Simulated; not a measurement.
# Mg started in the widest void in zincblende ZnO, 65 atoms, charge +2

How high is the barrier for this jump? The start is relaxed, a band joins it to the far end, and PBEsol and HSE06 are the levels used.

Program: unnamed code, PAW, plane waves. These are calculated values, not measurements.

## Step 1: The starting cell

65 atoms (32 Zn, 32 O, 1 Mg); a = 9.097 Å, b = 9.097 Å, c = 9.097 Å, α = 90.00°, β = 90.00°, γ = 90.00°. All atoms were shaken off their sites by about 0.02 Å along each axis. Defect site 1: (0.500, 0.500, 0.750).

Plan of the steps: (2) PBEsol relaxation at the single k point (¼, ¼, ¼), on 1 × NVIDIA GB200 with 8 threads of Arm Neoverse-V2; (3) HSE06 single point at the single k point (¼, ¼, ¼), on 1 × NVIDIA GB200 with 8 threads of Arm Neoverse-V2; (4) PBEsol band at the single k point (¼, ¼, ¼), on 1 × NVIDIA GB200 with 8 threads of Arm Neoverse-V2; (5) HSE06 single point at the single k point (¼, ¼, ¼), on 1 × NVIDIA GB200 with 8 threads of Arm Neoverse-V2.

## Step 2: Relaxation of the positions (PBEsol)

in.yaml

```yaml
crystal:
  lattice:
    - [9.097311, 0.000000, 0.000000]
    - [0.000000, 9.097311, 0.000000]
    - [0.000000, 0.000000, 9.097311]
  atoms:
    - { symbol: Zn, position: [0.000983, 0.997547, 0.002306] }
    - { symbol: Zn, position: [0.999619, 0.001238, 0.498778] }
    - { symbol: Zn, position: [0.997195, 0.499399, 0.999745] }
    - { symbol: Zn, position: [0.999218, 0.495079, 0.500153] }
    - { symbol: Zn, position: [0.497505, 0.993729, 0.000363] }
    - { symbol: Zn, position: [0.501961, 0.000192, 0.502435] }
    - { symbol: Zn, position: [0.505320, 0.503013, 0.003663] }
    - { symbol: Zn, position: [0.500820, 0.497942, 0.496197] }
    - { symbol: Zn, position: [0.252193, 0.254518, 0.000192] }
    - { symbol: Zn, position: [0.248854, 0.250064, 0.502864] }
    - { symbol: Zn, position: [0.245832, 0.752382, 0.001475] }
    - { symbol: Zn, position: [0.254684, 0.749337, 0.501677] }
    - { symbol: Zn, position: [0.749688, 0.251365, 0.999594] }
    - { symbol: Zn, position: [0.750483, 0.252286, 0.499484] }
    - { symbol: Zn, position: [0.748569, 0.746745, 0.000146] }
    - { symbol: Zn, position: [0.751431, 0.748768, 0.499022] }
    - { symbol: Zn, position: [0.248840, 0.998273, 0.251706] }
    - { symbol: Zn, position: [0.248663, 0.000693, 0.754904] }
    - { symbol: Zn, position: [0.251165, 0.497107, 0.252962] }
    - { symbol: Zn, position: [0.251831, 0.496887, 0.749863] }
    - { symbol: Zn, position: [0.752241, 0.999983, 0.247833] }
    - { symbol: Zn, position: [0.751448, 0.998906, 0.753052] }
    - { symbol: Zn, position: [0.748281, 0.500436, 0.250479] }
    - { symbol: Zn, position: [0.750982, 0.496463, 0.747551] }
    - { symbol: Zn, position: [0.998676, 0.251189, 0.249795] }
    - { symbol: Zn, position: [0.994615, 0.250821, 0.752266] }
    - { symbol: Zn, position: [0.997953, 0.749732, 0.248397] }
    - { symbol: Zn, position: [0.998339, 0.744661, 0.748940] }
    - { symbol: Zn, position: [0.501395, 0.250922, 0.246907] }
    - { symbol: Zn, position: [0.501954, 0.249638, 0.754354] }
    - { symbol: Zn, position: [0.499949, 0.748781, 0.248799] }
    - { symbol: Zn, position: [0.495653, 0.753761, 0.750477] }
    - { symbol: O, position: [0.121125, 0.123033, 0.125330] }
    - { symbol: O, position: [0.123197, 0.124358, 0.626136] }
    - { symbol: O, position: [0.125771, 0.624104, 0.127523] }
    - { symbol: O, position: [0.128199, 0.624539, 0.622434] }
    - { symbol: O, position: [0.625005, 0.126245, 0.123912] }
    - { symbol: O, position: [0.625923, 0.129572, 0.625626] }
    - { symbol: O, position: [0.628703, 0.624681, 0.122764] }
    - { symbol: O, position: [0.625224, 0.621876, 0.623355] }
    - { symbol: O, position: [0.374616, 0.376159, 0.124211] }
    - { symbol: O, position: [0.374930, 0.371970, 0.624088] }
    - { symbol: O, position: [0.373358, 0.875370, 0.123137] }
    - { symbol: O, position: [0.377848, 0.873713, 0.621428] }
    - { symbol: O, position: [0.877291, 0.375217, 0.124268] }
    - { symbol: O, position: [0.873873, 0.375843, 0.623893] }
    - { symbol: O, position: [0.874244, 0.875447, 0.129298] }
    - { symbol: O, position: [0.875830, 0.873483, 0.625614] }
    - { symbol: O, position: [0.372885, 0.123336, 0.375766] }
    - { symbol: O, position: [0.373921, 0.125621, 0.875065] }
    - { symbol: O, position: [0.372613, 0.620861, 0.373476] }
    - { symbol: O, position: [0.373515, 0.626150, 0.876622] }
    - { symbol: O, position: [0.872225, 0.124053, 0.374672] }
    - { symbol: O, position: [0.871971, 0.125207, 0.872672] }
    - { symbol: O, position: [0.873138, 0.621606, 0.375235] }
    - { symbol: O, position: [0.875591, 0.625964, 0.876225] }
    - { symbol: O, position: [0.122822, 0.373597, 0.376784] }
    - { symbol: O, position: [0.127330, 0.373683, 0.875540] }
    - { symbol: O, position: [0.125257, 0.873867, 0.376321] }
    - { symbol: O, position: [0.125349, 0.875453, 0.875238] }
    - { symbol: O, position: [0.623966, 0.377848, 0.373883] }
    - { symbol: O, position: [0.623932, 0.376306, 0.876662] }
    - { symbol: O, position: [0.623531, 0.872563, 0.375833] }
    - { symbol: O, position: [0.622188, 0.877052, 0.877388] }
    - { symbol: Mg, position: [0.497075, 0.497761, 0.751490] }
  symmetry: { detect: false }
kpoints:
  mp_grid: { grid: [1, 1, 1], shift: [0.25, 0.25, 0.25] }
hamiltonian:
  xc: pbesol
total_charge: 2
scf:
  occupations: { method: fermi_dirac, width: 0.01 }
relax:
  f_tol: 0.03
  max_steps: 80
  escape_saddle: false
  adjacent_minimum: "off"
output:
  forces: true
  eigenvalues: true
  populations: true
  charged_corrections: { epsilon: 8.5 }
```

Run with:

```bash
$ dft run in.yaml --threads 8 --pin off --max-ram 118750MiB --runs-dir r --events-out ev --progress --plain --backend cuda --devices 0, --max-vram 170GiB
```

The log of this run was not kept. Its report gave:

| item | value |
| --- | --- |
| plane waves | 14771 |
| k points | 1 |
| bands | 357 |
| electrons | 584 |
| SCF iterations of the last step | 8 |
| free energy (eV) | -124877.4791 |
| E at zero smearing (eV) | -124877.4791 |
| Fermi energy (eV) | 8.253 |
| largest force (eV/Å) | 0.015 on atom 13 |
| monopole term (eV) | 1.057 |

Run time: 4.8 s. Hardware: 1 × NVIDIA GB200 with 8 threads of Arm Neoverse-V2, shared host; peak host memory 1.8 GiB.

Step by step:

| accepted step | energy change (eV) | largest force component (eV/Å) | SCF cycles |
| --- | --- | --- | --- |
| 1 | 0.000 | 4.343 | 7 |
| 2 | -1.909 | 2.679 | 6 |
| 3 | -3.203 | 0.382 | 7 |
| 4 | -3.256 | 0.073 | 6 |
| 5 | -3.259 | 0.010 | 8 |

Largest shifts, less the median shift:

| atom | shift (Å) | dx | dy | dz |
| --- | --- | --- | --- | --- |
| Zn20 | 0.303 | -0.302 | 0.024 | 0.009 |
| Zn30 | 0.288 | -0.018 | -0.286 | -0.034 |
| Zn24 | 0.275 | 0.272 | 0.024 | 0.026 |
| Zn7 | 0.263 | -0.053 | -0.035 | 0.256 |
| Zn32 | 0.246 | 0.036 | 0.243 | -0.001 |
| Zn8 | 0.244 | -0.008 | 0.014 | -0.243 |
| O38 | 0.107 | 0.022 | -0.097 | -0.040 |
| Zn28 | 0.101 | 0.012 | 0.100 | 0.013 |

Distances from the placed atom Mg65:

| atom | before (Å) | after (Å) | own shift (Å) |
| --- | --- | --- | --- |
| O62 | 1.962 | 1.909 | 0.058 |
| O52 | 1.981 | 1.909 | 0.081 |
| O40 | 1.998 | 1.909 | 0.066 |
| O42 | 1.972 | 1.911 | 0.082 |
| Zn20 | 2.231 | 2.557 | 0.302 |
| Zn30 | 2.258 | 2.557 | 0.285 |
| Zn8 | 2.323 | 2.557 | 0.245 |
| Zn7 | 2.296 | 2.558 | 0.262 |

Spacing of the frontier levels at the single k point (¼, ¼, ¼): 1.80 eV (7.351 to 9.147 eV).

## Step 3: HSE06 on the final geometry

in.yaml

```yaml
crystal:
  lattice:
    - [9.097311, 0.000000, 0.000000]
    - [0.000000, 9.097311, 0.000000]
    - [0.000000, 0.000000, 9.097311]
  atoms:
    - { symbol: Zn, position: [0.999738, 0.999569, 0.002188] }
    - { symbol: Zn, position: [0.999751, 0.999593, 0.498363] }
    - { symbol: Zn, position: [0.999756, 0.499504, 0.006831] }
    - { symbol: Zn, position: [0.999788, 0.499440, 0.493897] }
    - { symbol: Zn, position: [0.499626, 0.999581, 0.006735] }
    - { symbol: Zn, position: [0.499620, 0.999617, 0.493805] }
    - { symbol: Zn, position: [0.499669, 0.499534, 0.031662] }
    - { symbol: Zn, position: [0.500031, 0.499863, 0.469387] }
    - { symbol: Zn, position: [0.247515, 0.247346, 0.002297] }
    - { symbol: Zn, position: [0.250148, 0.249982, 0.500784] }
    - { symbol: Zn, position: [0.249846, 0.749446, 0.000227] }
    - { symbol: Zn, position: [0.247509, 0.751543, 0.498128] }
    - { symbol: Zn, position: [0.749617, 0.249762, 0.000206] }
    - { symbol: Zn, position: [0.751734, 0.247350, 0.498112] }
    - { symbol: Zn, position: [0.751935, 0.751779, 0.002571] }
    - { symbol: Zn, position: [0.749612, 0.749473, 0.500478] }
    - { symbol: Zn, position: [0.247754, 0.999553, 0.250327] }
    - { symbol: Zn, position: [0.243266, 0.999591, 0.750195] }
    - { symbol: Zn, position: [0.243244, 0.499490, 0.250335] }
    - { symbol: Zn, position: [0.218810, 0.499900, 0.750752] }
    - { symbol: Zn, position: [0.751545, 0.999603, 0.250269] }
    - { symbol: Zn, position: [0.756183, 0.999621, 0.750278] }
    - { symbol: Zn, position: [0.756177, 0.499452, 0.250366] }
    - { symbol: Zn, position: [0.781058, 0.499492, 0.750343] }
    - { symbol: Zn, position: [0.999779, 0.247586, 0.250398] }
    - { symbol: Zn, position: [0.999769, 0.243073, 0.750221] }
    - { symbol: Zn, position: [0.999646, 0.751408, 0.250420] }
    - { symbol: Zn, position: [0.999758, 0.756024, 0.750244] }
    - { symbol: Zn, position: [0.499584, 0.243088, 0.250360] }
    - { symbol: Zn, position: [0.500064, 0.218623, 0.750570] }
    - { symbol: Zn, position: [0.499662, 0.756013, 0.250377] }
    - { symbol: Zn, position: [0.499693, 0.780890, 0.750227] }
    - { symbol: O, position: [0.123981, 0.123818, 0.125734] }
    - { symbol: O, position: [0.125179, 0.125023, 0.623520] }
    - { symbol: O, position: [0.125226, 0.626034, 0.124651] }
    - { symbol: O, position: [0.119496, 0.628255, 0.621232] }
    - { symbol: O, position: [0.626106, 0.125137, 0.124557] }
    - { symbol: O, position: [0.628454, 0.119276, 0.621152] }
    - { symbol: O, position: [0.628719, 0.628547, 0.130442] }
    - { symbol: O, position: [0.620853, 0.620644, 0.628956] }
    - { symbol: O, position: [0.370510, 0.370384, 0.130178] }
    - { symbol: O, position: [0.378563, 0.378407, 0.629189] }
    - { symbol: O, position: [0.373076, 0.873838, 0.124616] }
    - { symbol: O, position: [0.370547, 0.879448, 0.621083] }
    - { symbol: O, position: [0.874040, 0.372890, 0.124657] }
    - { symbol: O, position: [0.879597, 0.370366, 0.621161] }
    - { symbol: O, position: [0.875276, 0.875120, 0.125894] }
    - { symbol: O, position: [0.874023, 0.873879, 0.623683] }
    - { symbol: O, position: [0.372867, 0.125032, 0.375774] }
    - { symbol: O, position: [0.370589, 0.119314, 0.878981] }
    - { symbol: O, position: [0.370575, 0.628261, 0.370053] }
    - { symbol: O, position: [0.378390, 0.620703, 0.871450] }
    - { symbol: O, position: [0.875113, 0.123800, 0.374574] }
    - { symbol: O, position: [0.874014, 0.125133, 0.876786] }
    - { symbol: O, position: [0.873987, 0.625943, 0.375937] }
    - { symbol: O, position: [0.879843, 0.628570, 0.879344] }
    - { symbol: O, position: [0.125217, 0.372765, 0.375802] }
    - { symbol: O, position: [0.119421, 0.370424, 0.879071] }
    - { symbol: O, position: [0.123960, 0.874954, 0.374598] }
    - { symbol: O, position: [0.125281, 0.873863, 0.876746] }
    - { symbol: O, position: [0.628414, 0.370391, 0.370056] }
    - { symbol: O, position: [0.620841, 0.378206, 0.871440] }
    - { symbol: O, position: [0.626168, 0.873869, 0.375855] }
    - { symbol: O, position: [0.628727, 0.879636, 0.879292] }
    - { symbol: Mg, position: [0.499845, 0.499675, 0.750456] }
  symmetry: { detect: false }
kpoints:
  mp_grid: { grid: [1, 1, 1], shift: [0.25, 0.25, 0.25] }
hamiltonian:
  xc: hse06
total_charge: 2
scf:
  occupations: { method: fermi_dirac, width: 0.01 }
output:
  forces: true
  eigenvalues: true
  populations: true
  charged_corrections: { epsilon: 8.5 }
  eigenstates: { kpoints: [[0.25, 0.25, 0.25]], e_range: [-6.0, 6.0], localisation: true }
```

Run with:

```bash
$ dft run in.yaml --threads 8 --pin off --max-ram 118750MiB --runs-dir r --events-out ev --progress --plain --backend cuda --devices 0, --max-vram 170GiB
```

Log:

```text
Pseudopotentials: kind: paw
Functional definition: HSE06
  parameter a = 0.25
  parameter omega = 0.11/bohr
  exchange = pbe_x - a*pbe_x_sr(omega) + a*exact_x_sr(omega)
  correlation = pbe_c
Crystal: 65 atoms, lattice volume = 752.903 Å³
Basis set: ecut = 420 eV, 14771 PW (Γ), exchange–correlation on 128×128×128 points (8 copies of the dense FFT grid, shifted against one another)
Bands: 357, of which v1, the nominal top of the filled ones, is band 292 counted from 1 (291 counted from 0)
Symmetry: 1 space group operations
k-points: 1
Non-local potential: Zn, projectors of the file, l = 0: 2, l = 1: 2, l = 2: 3, l = 3: 1
Non-local potential: O, projectors of the file, l = 0: 2, l = 1: 2, l = 2: 1
Non-local potential: Mg, projectors of the file, l = 0: 3, l = 1: 2, l = 2: 1
PAW form: soft (Blöchl's): semilocal exchange-correlation on the pseudo side does not see the compensation charge
PAW frozen core: Zn, regenerated for the run's functional, and the local potential with it (the file was generated under x = pbe(κ = 0.804, μ = 0.2195149727645171), c = pbe(β = 0.06672455060314922))
PAW frozen core: O, regenerated for the run's functional, and the local potential with it (the file was generated under x = pbe(κ = 0.804, μ = 0.2195149727645171), c = pbe(β = 0.06672455060314922))
PAW frozen core: Mg, regenerated for the run's functional, and the local potential with it (the file was generated under x = pbe(κ = 0.804, μ = 0.2195149727645171), c = pbe(β = 0.06672455060314922))
PAW one-centre angular grid: Zn, 590 points (default); XC on 64 Gauss nodes
PAW one-centre angular grid: O, 110 points (default); XC on 96 Gauss nodes
PAW one-centre angular grid: Mg, 110 points (default); XC on 96 Gauss nodes
Initial density: superposition of atomic densities (neutral atoms scaled as one to the charged cell's electrons: chi_scale 0, normalization atom), corrected by the library's trained network
Initial wavefunctions: pseudopotential atomic-orbital guess
Functional: x = pbe(κ = 0.804, μ = 0.2195149727645171), c = pbe(β = 0.06672455060314922), warm-up for x = pbe(κ = 0.804, μ = 0.2195149727645171) + 0.25 (exact − pbe) at short range (hse, ω = 0.20786987370883472 Å⁻¹), c = pbe(β = 0.06672455060314922); HSE06 as pw.x's `hse` composes it (authors' and Libxc's form: `xc: wpbeh`)
SCF iter   1: F=—  HF=-126320.124664 eV  |F-HF|=—  |Δ(HF+E_count)|=         —  Δρ=1.97e-2  dr2=1.67e0  ethr=1.77e-3  ⟨swp⟩=13.0  Hψ=1682  notcnv=0
preconditioner: auto → none  [insulator: Δε(μ)=2.038 eV  Ē_g=13.027 eV  σ=0.010 eV  W_gap=1.00  n_scr=250 (ndim 8)  ℏωp=32.5 eV  f_vac=0.014  D(μ)=0.00/eV (n_scr^D=0)]
iter 2 solved again at ethr=2.28e-5 eV; its pass at ethr=2.86e-4 eV (dr2=1.33e-1 eV) is discarded
SCF iter   2: F=—  HF=-126319.611113 eV  |F-HF|=—  |Δ(HF+E_count)|=   5.14e-1  Δρ=5.44e-3  dr2=1.33e-1  ethr=2.28e-5  ⟨swp⟩=5.0  Hψ=1902  notcnv=0  defer=3
[... 5 lines left out ...]
SCF 1 stopped early in 7 iterations: F = -126319.478106 eV  dr2 = 2.85e-5
Initial density: handed on by an earlier stage of this run
Initial wavefunctions: those handed on with the density
Functional: x = pbe(κ = 0.804, μ = 0.2195149727645171) + 0.25 (exact − pbe) at short range (hse, ω = 0.20786987370883472 Å⁻¹), c = pbe(β = 0.06672455060314922); HSE06 as pw.x's `hse` composes it (authors' and Libxc's form: `xc: wpbeh`)
[... 1 line left out ...]
Frozen-core exchange: fock
[... 8 lines left out ...]
SCF 2 stopped early in 7 iterations: F = -126315.402754 eV  dr2 = 4.53e-5
  Residual-converged pass: ⟨swp⟩=4.0  Hψ=952  notcnv=0  max |occ|·‖R‖ = 6.3e-6 eV (tolerance 6.7e-6 eV)  dr2=4.54e-5  dr2_onsite=1.39e-6  max |Δocc| = 0.0e0
hybrid outer 1: dexx = +3.998e-1 eV, tail = 1.04e-3 eV
[... 3 lines left out ...]
SCF iter   3: F=—  HF=-126315.386562 eV  |F-HF|=—  |Δ(HF+E_count)|=   1.94e-5  Δρ=1.51e-5  dr2=1.18e-6  ethr=3.02e-10  ⟨swp⟩=7.0  Hψ=1294  notcnv=0  defer=3
SCF iter   4: F=—  HF=-126315.386561 eV  |F-HF|=—  |Δ(HF+E_count)|=   1.43e-7  Δρ=4.16e-6  dr2=7.86e-8  ethr=1.48e-10  ⟨swp⟩=4.0  Hψ=973  notcnv=0
[... 57 lines left out ...]
  atom  22  Zn     0.01563802    -0.00325567    -0.00310445
  atom  23  Zn     0.01435652    -0.00158463    -0.00064493
  atom  24  Zn    -0.03129601     0.00210670    -0.00072540
  atom  25  Zn    -0.00474784    -0.03611574    -0.00598272
  atom  26  Zn    -0.00566174    -0.02083961    -0.00336823
  atom  27  Zn    -0.00402407     0.02624655    -0.00880361
  atom  28  Zn    -0.00244577     0.01438562    -0.00179112
  atom  29  Zn    -0.00486120    -0.02225741    -0.00662262
  atom  30  Zn    -0.00733696     0.02676971    -0.00233237
  atom  31  Zn    -0.00350604     0.01475221    -0.00259189
  atom  32  Zn     0.00147750    -0.03215779     0.00078985
  atom  33  O      0.01127823     0.00992063     0.00226507
  atom  34  O      0.02474586     0.02406008     0.03576567
  atom  35  O      0.02055825    -0.02864221    -0.01335087
  atom  36  O      0.01211646    -0.04506807     0.05976034
  atom  37  O     -0.02781790     0.01872746    -0.01155873
  atom  38  O     -0.04541272     0.01316518     0.06092997
  atom  39  O     -0.05625239    -0.05777358    -0.00962978
  atom  40  O     -0.18872713    -0.18593112     0.19376776
  atom  41  O      0.05810674     0.05778832    -0.00475059
  atom  42  O      0.19379478     0.19296983     0.19336736
  atom  43  O      0.03334429    -0.01094573    -0.01184245
  atom  44  O      0.05787938    -0.00543595     0.06000205
  atom  45  O     -0.01196587     0.03335974    -0.01196257
  atom  46  O     -0.00525125     0.05714557     0.05720335
  atom  47  O     -0.00087655    -0.00065488    -0.00114656
  atom  48  O     -0.01214508    -0.01235764     0.03269405
  atom  49  O      0.03781756     0.02321629     0.02476419
  atom  50  O      0.06085567     0.01295161    -0.04422464
  atom  51  O      0.06172608    -0.04413918     0.01396718
  atom  52  O      0.19191616    -0.18849495    -0.18710786
  atom  53  O      0.00329984     0.01064642     0.00949533
  atom  54  O     -0.01316910     0.01789975    -0.03007064
  atom  55  O     -0.01311712    -0.02826606     0.01772660
  atom  56  O     -0.01126600    -0.05802775    -0.05775699
  atom  57  O      0.02351124     0.03600757     0.02433071
  atom  58  O      0.01444480     0.06034685    -0.04599480
  atom  59  O      0.01160942     0.00274294     0.00960229
  atom  60  O      0.01951350    -0.01332261    -0.02857137
  atom  61  O     -0.04522724     0.06091931     0.01346240
  atom  62  O     -0.18741786     0.19356535    -0.18735710
  atom  63  O     -0.02880583    -0.01369923     0.01916647
  atom  64  O     -0.05832718    -0.00906079    -0.05570667
  atom  65  Mg    -0.00264039    -0.00212148    -0.00515473
  max |Σ_I F_I| component: 6.06e-5 eV/Å
--- Charged-cell corrections in eV (Makov–Payne, q = +2.000 e, ε = 8.500) ---
  F (periodic)     = -126315.386559  (uncorrected; the corrections below are reported, never added to it)
  E_corr1          = +1.056707  (monopole, q²α_M/2εL)
  F Makov-Payne    = -126314.329852  (F + E_corr1; no measured alignment; for a localised charge, not one spread in a band: unchecked)
--- Band table (eV) ---
[... 1 line left out ...]
--- Löwdin populations: 65 sites ---
  site symbol       q [e]
     0     Zn     10.5187
     1     Zn     10.5185
     2     Zn     10.5213
     3     Zn     10.5210
     4     Zn     10.5213
     5     Zn     10.5210
     6     Zn     10.5496
     7     Zn     10.5484
     8     Zn     10.5118
     9     Zn     10.5155
    10     Zn     10.5157
    11     Zn     10.5118
    12     Zn     10.5157
    13     Zn     10.5118
    14     Zn     10.5114
    15     Zn     10.5157
    16     Zn     10.5186
    17     Zn     10.5211
    18     Zn     10.5210
    19     Zn     10.5484
    20     Zn     10.5187
    21     Zn     10.5213
    22     Zn     10.5213
    23     Zn     10.5496
    24     Zn     10.5186
    25     Zn     10.5210
    26     Zn     10.5187
    27     Zn     10.5213
    28     Zn     10.5211
    29     Zn     10.5484
    30     Zn     10.5213
    31     Zn     10.5496
    32      O      7.2992
    33      O      7.2961
    34      O      7.2961
    35      O      7.2923
    36      O      7.2961
    37      O      7.2923
    38      O      7.2920
    39      O      7.3097
    40      O      7.2922
    41      O      7.3096
    42      O      7.2961
    43      O      7.2922
    44      O      7.2961
    45      O      7.2922
    46      O      7.2989
    47      O      7.2961
    48      O      7.2961
    49      O      7.2923
    50      O      7.2923
    51      O      7.3097
    52      O      7.2992
    53      O      7.2961
    54      O      7.2961
    55      O      7.2920
    56      O      7.2961
    57      O      7.2923
    58      O      7.2992
    59      O      7.2961
    60      O      7.2923
    61      O      7.3097
    62      O      7.2961
    63      O      7.2920
    64     Mg      8.4509
  spilling = 0.009051 (of n_electrons = 584.000000)
```

Run time: 15 s. Hardware: 1 × NVIDIA GB200 with 8 threads of Arm Neoverse-V2, shared host; peak host memory 3.1 GiB.

At the single k point (¼, ¼, ¼) the filled levels end at 6.214 eV and the empty ones begin at 9.720 eV, a spacing of 3.51 eV.

The states next to the gap (eigenstates.tsv), from the top filled level:

| level (eV) | spin | filling | atoms sharing it | main element | its share | largest atom |
| --- | --- | --- | --- | --- | --- | --- |
| -0.42 | both | 2.00 | 34.8 | O | 0.71 | – |
| -0.42 | both | 2.00 | 34.8 | O | 0.71 | – |
| -0.33 | both | 2.00 | 32.4 | O | 0.73 | – |
| -0.33 | both | 2.00 | 32.4 | O | 0.73 | – |
| -0.30 | both | 2.00 | 40.2 | O | 0.73 | – |
| 0.00 | both | 2.00 | 46.8 | O | 0.73 | – |
| 0.00 | both | 2.00 | 46.8 | O | 0.73 | – |
| 3.51 | both | 0.00 | 63.1 | O | 0.50 | – |

The largest force by HSE06 is 0.33 eV/Å, on O42: the geometry is not this level's minimum.

[end of part 1 of 2]
